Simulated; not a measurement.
# C2H6O3S (dimethyl sulfite): RPA@PBE0/6-31G(d) (spherical functions)

What is the electronic atomisation energy of C2H6O3S (dimethyl sulfite) at RPA@PBE0/6-31G* (spherical functions)? 

The results are computed with an electronic-structure code.

59 further runs of the same task are left out: 59 set aside as unsound or not needed.

## (1) The molecule

The species is C2H6O3S (12 atoms), meant as a singlet with charge 0. As SMILES, `COS(=O)OC`. The coordinates come from a PBE0-D4/def2-TZVP relaxation. This is one conformer, not always the lowest.

Bond lengths: C1–O2 1.424 Å, O2–S3 1.631 Å, S3–O4 1.441 Å, S3–O5 1.613 Å, O5–C6 1.432 Å, C1–H7 1.089 Å, C1–H8 1.093 Å, C1–H9 1.094 Å, C6–H10 1.090 Å, C6–H11 1.092 Å, C6–H12 1.088 Å. Some angles: C1–O2–S3 114.5°, O2–S3–O4 102.7°, O2–S3–O5 99.5°, O4–S3–O5 108.6°, S3–O5–C6 117.3°, O2–C1–H7 106.4°, O2–C1–H8 110.8°, O2–C1–H9 111.3°, O5–C6–H10 110.4°, O5–C6–H11 110.6°.

## (2) A single-point energy at RPA@PBE0/6-31G(d) (spherical functions)

Contents of molecule.yaml:

```yaml
crystal:
  periodic: [false, false, false]
  atoms:
    - {symbol: C, position_ang: [-1.140150, -1.448190, 0.686670]}
    - {symbol: O, position_ang: [-0.338820, -1.161560, -0.455050]}
    - {symbol: S, position_ang: [1.199130, -0.739170, -0.113760]}
    - {symbol: O, position_ang: [1.781070, -0.580910, -1.422670]}
    - {symbol: O, position_ang: [0.939620, 0.723290, 0.515360]}
    - {symbol: C, position_ang: [0.489430, 1.751500, -0.374670]}
    - {symbol: H, position_ang: [-2.002510, -2.005860, 0.325640]}
    - {symbol: H, position_ang: [-1.471570, -0.526130, 1.170270]}
    - {symbol: H, position_ang: [-0.594160, -2.058900, 1.412250]}
    - {symbol: H, position_ang: [1.184730, 1.864290, -1.206450]}
    - {symbol: H, position_ang: [-0.506220, 1.519170, -0.756880]}
    - {symbol: H, position_ang: [0.459460, 2.662460, 0.219290]}
basis:
  gaussian:
    orbitals: 6-31G_st_-spherical.json
magnetization:
  spin_polarized: false
  initial_magnetization: 0
hamiltonian:
  xc: pbe0
correlation:
  method: rpa
  frozen_orbitals: {C: 1, H: 0, O: 1, S: 5}
accuracy: high
```

The basis set 6-31G* is read from a file made from the Basis Set Exchange's data (not shown).

Command:

```
dft run molecule.yaml --threads 1 --pin off --max-ram 3480MiB --events-out events.jsonl --progress --plain --runs-dir runs
```

The program printed:

```text
Warning: RAYON_NUM_THREADS=1 ignored (pool sized by the plan → 1); use --threads N
Functional definition: PBE0
  name "PBE0"
  parameter a = 0.25
  parameter kappa = 0.804
  parameter beta = 0.06672455060314922
  exchange = (1 - a)*pbe_x(kappa = kappa, mu = beta*pi^2/3) + a*exact_x
  correlation = pbe_c(beta = beta)
2414 factors; integrals over basis functions are off by at most 4.0e-9 eV
mean field evaluation 1: about -19124.1311 eV, gradient 6.7e1 eV
mean field evaluation 2: about -19124.5624 eV, gradient 6.7e1 eV
mean field evaluation 4: about -19131.8410 eV, gradient 2.2e1 eV
mean field evaluation 8: about -19132.8016 eV, gradient 4.5e-1 eV
mean field evaluation 16: about -19132.8212 eV, gradient 2.0e-4 eV
mean field -19132.82121304 eV, -703.1182108873 hartree, gradient 2.6e-8 eV, S^2 0.000000; 0 other end points of the search recorded, 0 dependent functions left out
10 core orbitals not correlated: weight in the atoms' cores, before any rotation towards them, 1.000 or more for the frozen orbitals, at most 0.000 for the correlated occupied ones
reference -19080.60619494 eV, -701.1993443648 hartree; 19, 19 occupied and 71, 71 virtual orbitals, 2414 factors
Total energy: -19115.65426205 eV, -702.4873370746 hartree
```

Wall time 21 s (1 thread of Arm Neoverse V1, shared host); peak memory 0.4 GiB.

## (3) The C atom, same level

Contents of input.yaml:

```yaml
basis:
  gaussian:
    orbitals: 6-31G_st_-spherical.json
crystal:
  periodic: [false, false, false]
  atoms:
    - symbol: C
      position_ang: [0.000000, 0.000000, 0.000000]
magnetization:
  spin_polarized: true
  initial_magnetization: 2
hamiltonian:
  xc: pbe0
correlation:
  method: rpa
  frozen_orbitals: {C: 1}
accuracy: high
```

The basis set 6-31G* is read from a file made from the Basis Set Exchange's data (not shown).

Command:

```
dft run input.yaml --threads 1 --pin off --max-ram 3480MiB --events-out events.jsonl --progress --plain --runs-dir runs
```

The program printed, cut to the lines that bear on the results:

```text
Warning: RAYON_NUM_THREADS=1 ignored (pool sized by the plan → 1); use --threads N
[... 7 set-up lines as earlier in the session ...]
96 factors; integrals over basis functions are off by at most 1.1e-9 eV
mean field evaluation 1: about -1028.3190 eV, gradient 3.5e0 eV
mean field evaluation 2: about -1028.3189 eV, gradient 3.5e0 eV
mean field evaluation 4: about -1028.3849 eV, gradient 2.1e-1 eV
mean field evaluation 8: about -1028.3852 eV, gradient 2.4e-5 eV
mean field -1028.38517654 eV, -37.7924581732 hartree, gradient 2.4e-8 eV, S^2 2.001901; 0 other end points of the search recorded, 0 dependent functions left out
1 core orbitals not correlated: weight in the atoms' cores, before any rotation towards them, 1.000 or more for the frozen orbitals, at most 0.000 for the correlated occupied ones
reference -1025.30796737 eV, -37.6793728221 hartree; 3, 1 occupied and 10, 12 virtual orbitals, 96 factors
Total energy: -1028.30112610 eV, -37.7893693766 hartree
```

Run time: 0.3 s. Hardware: 1 thread of Arm Neoverse V1, shared host.

## (4) The H atom at the same level

Contents of input.yaml:

```yaml
crystal:
  periodic: [false, false, false]
  atoms:
    - {symbol: H, position_ang: [0.000000, 0.000000, 0.000000]}
basis:
  gaussian:
    orbitals: "6-31G*"
magnetization:
  spin_polarized: true
  initial_magnetization: 1
hamiltonian:
  xc: pbe0
correlation:
  method: rpa
  frozen_orbitals: {H: 0}
accuracy: high
```

Run the same way, it converges to -0.50330 Eh (log not shown).

## (5) The O atom at the same level

Contents of input.yaml:

```yaml
crystal:
  periodic: [false, false, false]
  atoms:
    - symbol: O
      position_ang: [0.000000, 0.000000, 0.000000]
basis:
  gaussian:
    orbitals: 6-31G_st_-spherical.json
magnetization:
  spin_polarized: true
  initial_magnetization: 2
hamiltonian:
  xc: pbe0
correlation:
  method: rpa
  frozen_orbitals: {O: 1}
accuracy: high
```

The basis set 6-31G* is read from a file made from the Basis Set Exchange's data (not shown).

Run the same way, it converges to -74.94249 Eh (log not shown).

## (6) The S atom at the same level

Contents of job.yaml:

```yaml
crystal:
  periodic: [false, false, false]
  atoms:
    - {symbol: S, position_ang: [0.000000, 0.000000, 0.000000]}
basis:
  gaussian:
    orbitals: 6-31G_st_-spherical.json
accuracy: high
magnetization:
  spin_polarized: true
  initial_magnetization: 2
correlation:
  method: rpa
  frozen_orbitals: {S: 5}
hamiltonian:
  xc: {name: PBE0}
```

The basis set 6-31G* is read from a file made from the Basis Set Exchange's data (not shown).

Command:

```
dft run job.yaml --threads 1 --pin off --max-ram 3480MiB --events-out events.jsonl --progress --plain --runs-dir runs
```

The program printed, cut to the lines that bear on the results:

```text
Warning: RAYON_NUM_THREADS=1 ignored (pool sized by the plan → 1); use --threads N
[... 7 set-up lines as earlier in the session ...]
140 factors; integrals over basis functions are off by at most 2.9e-9 eV
mean field evaluation 1: about -10828.5607 eV, gradient 3.0e0 eV
mean field evaluation 2: about -10828.5594 eV, gradient 3.0e0 eV
mean field evaluation 4: about -10828.6283 eV, gradient 2.8e-1 eV
mean field evaluation 8: about -10828.6289 eV, gradient 1.3e-4 eV
mean field -10828.62891398 eV, -397.9447726805 hartree, gradient 1.8e-8 eV, S^2 2.002467; 0 other end points of the search recorded, 0 dependent functions left out
5 core orbitals not correlated: weight in the atoms' cores, before any rotation towards them, 1.000 or more for the frozen orbitals, at most 0.000 for the correlated occupied ones
reference -10815.77707594 eV, -397.4724763439 hartree; 4, 2 occupied and 9, 11 virtual orbitals, 140 factors
Total energy: -10819.44202585 eV, -397.6071607689 hartree
```

It took 0.58 s on 1 thread of Arm Neoverse V1, shared host.

## (7) What came out

Level: RPA@PBE0/6-31G* (spherical functions), 10 core orbitals frozen.

```
                                  quantity          value
                    molecule: total energy  -702.48734 Eh
molecule: RPA correlation energy (valence)    -1288.0 mEh
                      C atom: total energy   -37.78937 Eh
  C atom: RPA correlation energy (valence)     -110.0 mEh
 C atom: ⟨S²⟩ of the reference determinant          2.002
                      H atom: total energy    -0.50330 Eh
            H atom: RPA correlation energy       -5.1 mEh
 H atom: ⟨S²⟩ of the reference determinant          0.750
                      O atom: total energy   -74.94249 Eh
  O atom: RPA correlation energy (valence)     -160.4 mEh
 O atom: ⟨S²⟩ of the reference determinant          2.002
                      S atom: total energy  -397.60716 Eh
  S atom: RPA correlation energy (valence)     -134.7 mEh
 S atom: ⟨S²⟩ of the reference determinant          2.002
             electronic atomisation energy      39.570 eV
```

In words: Taking the molecule apart into free atoms costs 39.57 eV (913 kcal/mol), before zero-point energy and without spin-orbit coupling.
